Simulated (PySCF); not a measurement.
# C6H8OSi: the cost of one run

Computed with PySCF 2.14.0 and routines of our own; the level stands in each step. Atoms count from 0.

## (1) The system as given

16 atoms, charge -1, multiplicity 2; geometry from: GFN2-xTB.

## (2) Open-shell or spin-flip excitations: unrestricted TDA B3LYP/def2-SVPD in water

Job settings and geometry (Å):

```
{"job": {"kind": "uabs", "xc": "B3LYP", "basis": "def2-SVPD", "nstates": 10, "tda": true, "solvent": "water", "pol": false}, "charge": -1, "multiplicity": 2}
C      2.657786     0.917468     0.998136
C      2.025455     0.188792     0.033640
C      0.639873    -0.021482    -0.092233
C      0.086389    -0.788960    -1.120968
C     -1.267621    -1.042272    -1.312223
C     -2.286678    -0.565203    -0.497365
Si    -1.784340     0.469940     0.921997
O     -0.161558     0.571430     0.859453
H      3.731567     1.024734     1.014328
H      2.101826     1.409937     1.776339
H      2.633210    -0.289237    -0.730196
H      0.793154    -1.216632    -1.824516
H     -1.532798    -1.663570    -2.169740
H     -3.310646    -0.825341    -0.739252
H     -2.079829    -0.046929     2.290151
H     -2.253390     1.886269     0.940086
```

Method: unrestricted TDA B3LYP/def2-SVPD, vertical, IEF-PCM water (non-equilibrium linear response), core orbitals frozen in the response.

Run with:

```console
OMP_NUM_THREADS=1 python excited_run.py task.json out
```

The driver reads the jobs from task.json and runs them one after another.

**Question.** How long does this first job take on 1 thread of Arm Neoverse V2, shared host, and how much memory does it need?

About 79 s, with a peak of 0.92 GiB.
